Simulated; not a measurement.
# Mo3Br: one candidate structure, part 3 of 3

Aim: relax Mo3Br from this start, Cu3Au (L1_2) type (Pm-3m, No. 221), and see where it ends.

DFT r2SCAN, scalar-relativistic, plane waves, PAW. The steps go on from the part before.

**4. Full relaxation**

input.yaml reads:

```yaml
crystal:
  lattice:
    - [4.0471604025, 0.0, 0.0]
    - [0.0, 4.0471604025, 0.0]
    - [0.0, 0.0, 4.0471604025]
  atoms:
    - { symbol: Mo, position: [0.0, 0.5, 0.5] }
    - { symbol: Mo, position: [0.5, 0.0, 0.5] }
    - { symbol: Mo, position: [0.5, 0.5, 0.0] }
    - { symbol: Br, position: [0.0, 0.0, 0.0] }
basis:
  ecutwfc: 500
kpoints:
  mp_grid: { grid: [12, 12, 12] }
hamiltonian:
  xc: r2scan
scf:
  occupations: { method: gaussian, width: 0.1 }
output:
  forces: true
  stress: true
  eigenvalues: true
relax:
  adjacent_minimum: "off"
  f_tol: 0.01
  max_steps: 80
  cell: { stress_tol: 0.05 }
```

Command:

```bash
dft run input.yaml --threads 1 --pin off --max-ram 2560MiB --backend cpu --events-out ev --progress --plain --runs-dir out
```

Log:

```text
Warning: RAYON_NUM_THREADS=1 ignored (pool sized by the plan → 1); use --threads N
Engine: dft, x86_64-unknown-linux-gnu
Pseudopotentials: kind: paw
Pseudopotential: Mo, paw, valence charge 14, recommended cutoff 500 eV (meta_gga), Mo.paw
Pseudopotential: Br, paw, valence charge 7, recommended cutoff 500 eV (meta_gga), Br.paw
Functional definition: r2SCAN
  parameter k0 = 0.174
  parameter k1 = 0.065
  parameter a1 = 4.9479
  exchange = r2scan_x(k0 = k0, k1 = k1, a1 = a1)
  correlation = r2scan_c
Crystal: 4 atoms, lattice volume = 66.290 Å³
Basis set: ecut = 500 eV, 1743 PW (Γ), exchange–correlation on 120×120×120 points (64 copies of the dense FFT grid, shifted against one another)
Bands: 30, of which v1, the nominal top of the filled ones, is band 25 counted from 1 (24 counted from 0)
Symmetry: 48 space group operations
Space group: Pm-3m (ITA 221), of the structure as read, at distance tolerance 4.0e-5 Å
k-points: 84 of 1728
Non-local potential: Mo, projectors of the file, l = 0: 3, l = 1: 2, l = 2: 2, l = 3: 1
Non-local potential: Br, projectors of the file, l = 0: 2, l = 1: 2, l = 2: 2
PAW form: soft (Blöchl's): semilocal exchange-correlation on the pseudo side does not see the compensation charge
PAW frozen core: Mo, regenerated for the run's functional (the file was generated under x = pbe(κ = 0.804, μ = 0.2195149727645171), c = pbe(β = 0.06672455060314922))
PAW frozen core: Br, regenerated for the run's functional (the file was generated under x = pbe(κ = 0.804, μ = 0.2195149727645171), c = pbe(β = 0.06672455060314922))
PAW one-centre angular grid: Mo, 590 points (default); XC on 160 Gauss nodes
PAW one-centre angular grid: Br, 302 points (default); XC on 160 Gauss nodes
Initial density: superposition of atomic densities (neutral atoms: chi_scale 0, normalization atom), corrected by the library's trained network
Initial wavefunctions: pseudopotential atomic-orbital guess
Functional: x = r2scan, c = r2scan; τ floored in thin density (d = 2e-4 eV/Å³)
SCF iter   1: F=—  HF=-17690.324070 eV  |F-HF|=—  |Δ(HF+E_count)|=         —  Δρ=8.76e-3  dr2=3.59e-2  dr2_τ=4.76e-2  ethr=1.77e-3  ⟨swp⟩=6.6  Hψ=9758  notcnv=0
preconditioner: auto → Kerker (q_TF=auto, 2.594 Å⁻¹)  [metal: Δε(μ)=0.005 eV  Ē_g=6.089 eV  σ=0.100 eV  W_gap=0.03  n_scr=18 (ndim 8)  ℏωp=22.8 eV  f_vac=0.000  D(μ)=5.11/eV (n_scr^D=56)]
SCF iter   2: F=—  HF=-17690.351035 eV  |F-HF|=—  |Δ(HF+E_count)|=   2.70e-2  Δρ=5.04e-3  dr2=1.00e-2  dr2_τ=5.58e-4  ethr=7.34e-5  ⟨swp⟩=2.0  Hψ=4340  notcnv=0  defer=1
SCF iter   3: F=—  HF=-17690.353733 eV  |F-HF|=—  |Δ(HF+E_count)|=   2.70e-3  Δρ=9.55e-4  dr2=4.42e-4  dr2_τ=7.87e-5  ethr=2.05e-5  ⟨swp⟩=2.2  Hψ=3721  notcnv=0  defer=1
SCF iter   4: F=—  HF=-17690.353964 eV  |F-HF|=—  |Δ(HF+E_count)|=   2.31e-4  Δρ=3.02e-4  dr2=6.39e-5  dr2_τ=2.57e-6  ethr=9.02e-7  ⟨swp⟩=2.1  Hψ=3790  notcnv=0  defer=1
SCF iter   5: F=—  HF=-17690.354005 eV  |F-HF|=—  |Δ(HF+E_count)|=   4.10e-5  Δρ=1.02e-4  dr2=7.06e-6  dr2_τ=2.97e-7  ethr=1.30e-7  ⟨swp⟩=2.0  Hψ=3528  notcnv=0  defer=1
SCF iter   6: F=—  HF=-17690.354011 eV  |F-HF|=—  |Δ(HF+E_count)|=   5.47e-6  Δρ=3.64e-5  dr2=7.97e-7  dr2_τ=2.49e-8  ethr=1.44e-8  ⟨swp⟩=2.0  Hψ=3595  notcnv=0  defer=1
SCF iter   7: F=-17690.354012 eV  HF=-17690.354012 eV  |F-HF|=5.02e-8  |Δ(HF+E_count)|=   1.11e-6  Δρ=9.46e-6  dr2=3.99e-8  dr2_τ=2.34e-9  ethr=2.04e-10  ⟨swp⟩=6.8  Hψ=11657  notcnv=0
SCF 1 converged in 7 iterations: F = -17690.354012 eV  dr2 = 3.99e-8
relax step   1: F+E_penalty+E_count = -17690.35401199 eV  Δ(F+E_penalty+E_count) = +0.000e0 eV  max|allowed force component| = 3.849e-29 eV/Å  Δτ_max = 0.0000 Å  P = -0.289 GPa  Ω = 66.290 Å³  (7 SCF iters, dr2 threshold 1.00e-7 eV, accepted)
Crystal: 4 atoms, lattice volume = 65.972 Å³
Initial density: handed on by an earlier stage of this run
Initial wavefunctions: those handed on with the density
iter 1 solved again at ethr=6.56e-7 eV; its pass at ethr=3.10e-3 eV (dr2=3.21e-4 eV) is discarded
SCF iter   1: F=—  HF=-17690.352172 eV  |F-HF|=—  |Δ(HF+E_count)|=         —  Δρ=4.82e-4  dr2=3.00e-4  dr2_τ=1.27e-3  ethr=6.56e-7  ⟨swp⟩=2.0  Hψ=13033  notcnv=0
preconditioner: auto → Kerker (q_TF=auto, 2.596 Å⁻¹)  [metal: Δε(μ)=0.001 eV  Ē_g=6.077 eV  σ=0.100 eV  W_gap=0.01  n_scr=18 (ndim 8)  ℏωp=22.9 eV  f_vac=0.000  D(μ)=5.07/eV (n_scr^D=56)]
SCF iter   2: F=—  HF=-17690.353953 eV  |F-HF|=—  |Δ(HF+E_count)|=   1.78e-3  Δρ=2.24e-4  dr2=8.23e-5  dr2_τ=2.35e-6  ethr=6.12e-7  ⟨swp⟩=2.0  Hψ=4387  notcnv=0
SCF iter   3: F=—  HF=-17690.353937 eV  |F-HF|=—  |Δ(HF+E_count)|=   1.60e-5  Δρ=8.05e-5  dr2=7.40e-6  dr2_τ=1.24e-6  ethr=1.68e-7  ⟨swp⟩=2.0  Hψ=3502  notcnv=0
SCF iter   4: F=—  HF=-17690.353936 eV  |F-HF|=—  |Δ(HF+E_count)|=   8.56e-7  Δρ=4.08e-5  dr2=1.75e-6  dr2_τ=4.93e-8  ethr=1.51e-8  ⟨swp⟩=2.1  Hψ=3099  notcnv=0
SCF iter   5: F=-17690.353936 eV  HF=-17690.353936 eV  |F-HF|=1.08e-9  |Δ(HF+E_count)|=   2.93e-7  Δρ=7.13e-6  dr2=2.07e-8  dr2_τ=3.16e-9  ethr=4.28e-10  ⟨swp⟩=3.1  Hψ=10562  notcnv=0
SCF 2 converged in 5 iterations: F = -17690.353936 eV  dr2 = 2.07e-8
relax step   2: F+E_penalty+E_count = -17690.35393611 eV  Δ(F+E_penalty+E_count) = +7.587e-5 eV  max|allowed force component| = 1.006e-29 eV/Å  Δτ_max = 0.0000 Å  P = +0.516 GPa  Ω = 65.972 Å³  energy of the carried Pulay correction = +1.460e-4 eV  (5 SCF iters, dr2 threshold 2.10e-7 eV, rejected (line search))
Crystal: 4 atoms, lattice volume = 66.176 Å³
iter 1 solved again at ethr=2.74e-7 eV; its pass at ethr=3.10e-3 eV (dr2=1.34e-4 eV) is discarded
SCF iter   1: F=—  HF=-17690.353437 eV  |F-HF|=—  |Δ(HF+E_count)|=         —  Δρ=3.09e-4  dr2=1.24e-4  dr2_τ=5.23e-4  ethr=2.74e-7  ⟨swp⟩=2.0  Hψ=13039  notcnv=0
preconditioner: auto → Kerker (q_TF=auto, 2.595 Å⁻¹)  [metal: Δε(μ)=0.003 eV  Ē_g=6.065 eV  σ=0.100 eV  W_gap=0.02  n_scr=18 (ndim 8)  ℏωp=22.8 eV  f_vac=0.000  D(μ)=5.05/eV (n_scr^D=56)]
SCF iter   2: F=—  HF=-17690.354175 eV  |F-HF|=—  |Δ(HF+E_count)|=   7.38e-4  Δρ=1.45e-4  dr2=3.41e-5  dr2_τ=1.02e-6  ethr=2.53e-7  ⟨swp⟩=2.0  Hψ=4387  notcnv=0
SCF iter   3: F=—  HF=-17690.354168 eV  |F-HF|=—  |Δ(HF+E_count)|=   6.97e-6  Δρ=5.18e-5  dr2=3.09e-6  dr2_τ=5.66e-7  ethr=6.95e-8  ⟨swp⟩=2.0  Hψ=3502  notcnv=0
SCF iter   4: F=—  HF=-17690.354169 eV  |F-HF|=—  |Δ(HF+E_count)|=   8.77e-7  Δρ=2.66e-5  dr2=7.49e-7  dr2_τ=1.90e-8  ethr=6.31e-9  ⟨swp⟩=2.1  Hψ=3038  notcnv=0
SCF iter   5: F=—  HF=-17690.354169 eV  |F-HF|=—  |Δ(HF+E_count)|=   1.25e-7  Δρ=4.70e-6  dr2=9.45e-9  dr2_τ=1.33e-9  ethr=1.53e-9  ⟨swp⟩=2.4  Hψ=4222  notcnv=0
SCF iter   6: F=—  HF=-17690.354169 eV  |F-HF|=—  |Δ(HF+E_count)|=   2.53e-9  Δρ=1.33e-6  dr2=1.12e-9  dr2_τ=9.31e-11  ethr=1.93e-11  ⟨swp⟩=2.1  Hψ=3992  notcnv=0
SCF iter   7: F=—  HF=-17690.354169 eV  |F-HF|=—  |Δ(HF+E_count)|=  2.69e-10  Δρ=5.56e-7  dr2=2.03e-10  dr2_τ=7.42e-12  ethr=2.29e-12  ⟨swp⟩=2.0  Hψ=3523  notcnv=0
SCF iter   8: F=-17690.354169 eV  HF=-17690.354169 eV  |F-HF|=3.64e-12  |Δ(HF+E_count)|=  6.55e-11  Δρ=2.35e-7  dr2=3.49e-11  dr2_τ=2.35e-12  ethr=1.00e-12  ⟨swp⟩=5.0  Hψ=9727  notcnv=0
SCF 3 converged in 8 iterations: F = -17690.354169 eV  dr2 = 3.49e-11
relax step   3: F+E_penalty+E_count = -17690.35416875 eV  Δ(F+E_penalty+E_count) = -1.568e-4 eV  max|allowed force component| = 4.865e-29 eV/Å  Δτ_max = 0.0000 Å  P = -0.001 GPa  Ω = 66.176 Å³  energy of the carried Pulay correction = +5.255e-5 eV  (8 SCF iters, accepted)
Initial wavefunctions: pseudopotential atomic-orbital guess (no wavefunctions were taken with the density)
iter 1 solved again at ethr=7.80e-8 eV; its pass at ethr=3.10e-3 eV (dr2=3.82e-5 eV) is discarded
SCF iter   1: F=—  HF=-17690.354127 eV  |F-HF|=—  |Δ(HF+E_count)|=         —  Δρ=3.46e-6  dr2=1.36e-9  dr2_τ=1.10e-8  ethr=7.80e-8  ⟨swp⟩=4.1  Hψ=18196  notcnv=0
eigensolver tolerance schedule: the retry pair's looser diagonalisation over-reported the residual by 28143.80 of it (diagonalisation noise at 2.43 of the residual, at the tolerance the schedule requests for it); recorded, not acted on — ethr = c·dr2/N_el stays at c = 1.0e-1
preconditioner: auto → Kerker (q_TF=auto, 2.595 Å⁻¹)  [metal: Δε(μ)=0.003 eV  Ē_g=6.064 eV  σ=0.100 eV  W_gap=0.02  n_scr=18 (ndim 8)  ℏωp=22.8 eV  f_vac=0.000  D(μ)=5.05/eV (n_scr^D=56)]
SCF iter   2: F=—  HF=-17690.354128 eV  |F-HF|=—  |Δ(HF+E_count)|=   7.57e-7  Δρ=2.13e-6  dr2=3.84e-10  dr2_τ=6.51e-10  ethr=2.77e-12  ⟨swp⟩=4.0  Hψ=7546  notcnv=0
SCF iter   3: F=—  HF=-17690.354128 eV  |F-HF|=—  |Δ(HF+E_count)|=  3.53e-10  Δρ=9.07e-7  dr2=6.95e-11  dr2_τ=6.28e-11  ethr=1.00e-12  ⟨swp⟩=1.9  Hψ=3218  notcnv=0
SCF iter   4: F=-17690.354128 eV  HF=-17690.354128 eV  |F-HF|=7.28e-12  |Δ(HF+E_count)|=  6.18e-11  Δρ=3.40e-7  dr2=9.67e-12  dr2_τ=9.05e-12  ethr=1.00e-12  ⟨swp⟩=5.7  Hψ=9023  notcnv=0
SCF 4 converged in 4 iterations: F = -17690.354128 eV  dr2 = 9.67e-12
relax step   4: F+E_penalty+E_count = -17690.35412822 eV  Δ(F+E_penalty+E_count) = +4.054e-5 eV  max|allowed force component| = 2.758e-29 eV/Å  Δτ_max = 0.0000 Å  P = -0.002 GPa  Ω = 66.176 Å³  stress off target by 1.54e-3 GPa  SCF on the basis re-selected at this cell (its energy is not comparable with the rows above)  (4 SCF iters)
basis re-selected at this cell: Δ(F+E_penalty+E_count) = +4.054e-5 eV, ΔP = -0.000 GPa vs the last step (what re-selecting the basis moved, of the pressure what is left beyond the Pulay correction that the steps carried, after the strain that the cell walked since its last selection, with what the two solves' SCF thresholds leave and, on support functions, any second-order correction that the steps lacked; it is no measure of the basis error at this ecutwfc). This SCF's stress stands 1.54e-3 GPa from its target on what of the cell is left free (relax.cell.stress_tol is 5.00e-2 GPa) and its largest allowed force component is 2.76e-29 eV/Å (relax.f_tol is 1.00e-2 eV/Å): within both
SCF converged after 4 iterations
Free energy (F): -17690.354128 eV
Harris-Foulkes:  -17690.354128 eV  (|F-HF|=7.28e-12)
Internal energy: -17690.328868 eV  (E = F + TS)
E sigma→0 (E₀):  -17690.341498 eV
Entropy (-TS):   -0.025261 eV (-6.315 meV/atom)
Fermi energy:    18.721187 eV
--- Per-component energies (eV) ---
  E_band       = -245.863770
  E_kinetic    = 1456.167481
  E_local      = -2856.899201  (includes V_loc(G=0)·N_el)
  E_nonlocal   = 505.180967
  E_hartree    = 960.188522
  E_xc         = -782.792806
  E_vxc        = -879.059322  (∫ρ·V_xc dr)
  E_paw        = -11925.158303  (= ΣΔE_a)
  E_vpaw       = -448.181845  (= ΣTr[D̂ρ^β])
  E_aug_tail   = 0.000005  (compensation charges beyond the density's cutoff)
  E_vtau       = 56.551124  (kinetic-family band-sum trace: ∫τ·v_τ [+ j·A + Jᵃ·Aᵃ] dr)
  E_ewald      = -5046.193728
  E_core_change = -0.821805  (= ΣΔE_core)
  E_smearing   = -0.025261  (= −TS)
  E_closure    = 0.000000  (closes the sum)
  Σ components = -17690.354128   (vs F -17690.354128, Δ=0.00e0)
--- Forces (eV/Å), atoms counted from 1 ---
  atom   1  Mo     0.00000000    -0.00000000    -0.00000000
  atom   2  Mo     0.00000000    -0.00000000    -0.00000000
  atom   3  Mo     0.00000000    -0.00000000    -0.00000000
  atom   4  Br    -0.00000000    -0.00000000     0.00000000
  max |Σ_I F_I| component: 5.80e-29 eV/Å
--- Stress (GPa, compression-positive) ---
       -0.001542       0.000000       0.000000
        0.000000      -0.001542      -0.000000
        0.000000      -0.000000      -0.001542
  P = ⅓ Tr σ = -0.0015 GPa (-0.015 kbar)
--- Band table (eV; the first three rows and the last of 84) ---
  k-point 0: bands = ["-44.5417", "-44.3219", "-44.3219", "-18.2436", "-18.2436", "-18.2436", "-17.7416", "-17.7416", "-17.7416", "-17.3766", "-17.3766", "-17.3766", "-0.9849", "11.9659", "11.9659", "11.9659", "12.4808", "14.0637", "14.0637", "14.4016", "14.4016", "14.4016", "16.6268", "18.6292", "18.6292", "18.6292", "20.7918", "20.7918", "21.7971", "22.5326"]
  k-point 1: bands = ["-44.5384", "-44.3252", "-44.3218", "-18.2352", "-18.2352", "-18.2315", "-17.7444", "-17.7444", "-17.7429", "-17.3930", "-17.3829", "-17.3829", "-0.9619", "11.6049", "11.8803", "11.8803", "12.6126", "14.1483", "14.3067", "14.4357", "14.5418", "14.5418", "16.8326", "18.5541", "18.7221", "18.7221", "20.6894", "20.7980", "21.6792", "22.1380"]
  k-point 2: bands = ["-44.5288", "-44.3349", "-44.3217", "-18.2112", "-18.2112", "-18.1957", "-17.7532", "-17.7532", "-17.7464", "-17.4405", "-17.3999", "-17.3999", "-0.8983", "10.9383", "11.6783", "11.6783", "12.8773", "14.3950", "14.5340", "14.7882", "14.9101", "14.9101", "17.3660", "18.3463", "18.9887", "18.9887", "20.3998", "20.8035", "21.3051", "21.3051"]
  k-point 83: bands = ["-44.3936", "-44.3936", "-44.3936", "-18.4761", "-18.2135", "-18.2135", "-18.2135", "-17.4532", "-17.4532", "-17.4532", "-17.3664", "-17.3664", "-0.6593", "11.0808", "11.0808", "11.0808", "13.9857", "13.9857", "13.9857", "16.9496", "16.9496", "16.9496", "17.1378", "18.5680", "18.5680", "18.5680", "19.4239", "19.4645", "19.4645", "21.9098"]
--- Relaxed structure (3 steps of the walk, 2 accepted, 1 SCFs on fresh bases) ---
  F+E_penalty+E_count = -17690.35412822 eV   max|allowed force component| = 2.758e-29 eV/Å   (the final SCF, on the basis selected at the relaxed cell)
  cell:  # Å, volume = 66.1758 Å³
    - [4.044824516549679, 8.024708101613482e-36, -1.2037062152420224e-35]
    - [8.024708101613482e-36, 4.044824516549679, 8.024708101613482e-36]
    - [0.0, 8.024708101613482e-36, 4.044824516549679]
  atoms:
    - { symbol: Mo, position: [6.762094716533255e-49, 0.49999999999999994, 0.49999999999999994] }
    - { symbol: Mo, position: [0.49999999999999994, 6.142681494969389e-48, 0.49999999999999994] }
    - { symbol: Mo, position: [0.49999999999999994, 0.49999999999999994, 8.115181851017429e-48] }
    - { symbol: Br, position: [-6.244084651054968e-47, -4.677428032829985e-48, -2.7050186213956542e-48] }
```

It took 100 s on 1 thread of AMD EPYC 7R43 (Zen 3), shared host; peak memory 0.62 GiB.

Relaxation path:

```
step  energy from step 1 (eV/cell)  largest force component (eV/Å)  pressure (GPa)  volume (Å³)
   1                        0.0000                          0.0000           -0.29        66.29
   2                        0.0001                          0.0000            0.52        65.97
   3                       -0.0002                          0.0000            0.00        66.18
   4                       -0.0001                          0.0000            0.00        66.18
```

Step 1 is the start. Step 4 repeats the geometry before it on a plane-wave basis chosen anew for that cell, so its energy need not be comparable with the rows above. Step 2 was tried and not accepted.

|  | before | after | change |
| --- | --- | --- | --- |
| a (Å) | 4.047 | 4.045 | -0.1 % |
| b (Å) | 4.047 | 4.045 | -0.1 % |
| c (Å) | 4.047 | 4.045 | -0.1 % |
| volume (Å³/atom) | 16.57 | 16.54 | -0.2 % |
| shortest distance (Å) | 2.862 | 2.860 | -0.1 % |
| space group (0.01 Å) | Pm-3m | Pm-3m | same |

The run keeps the 48 symmetry operations of the start, so it could not have lowered the symmetry.

**5. Results**

This closing draws on all 3 parts. Changes of volume or cell count from the first structure of part 1.

Formation energies count from the elements, computed with the same settings in runs not shown here.

| quantity | value |
| --- | --- |
| cell | a = 4.045 Å, b = 4.045 Å, c = 4.045 Å, α = 90.00°, β = 90.00°, γ = 90.00° |
| space group | Pm-3m (No. 221) |
| volume | 16.54 Å³/atom |
| gap on the mesh | none (metal) |
| formation energy from the elements | +1.329 eV/atom |

In words: The space group stayed Pm-3m, and from the first guess the volume went from 18.04 to 16.54 Å³/atom. The formation energy of +1.33 eV/atom is positive, so the elements lie lower than this structure; another structure of the compound can lie lower. A spin-polarised run here lost its starting moments, which speaks against magnetism, though one start doesn't rule it out.
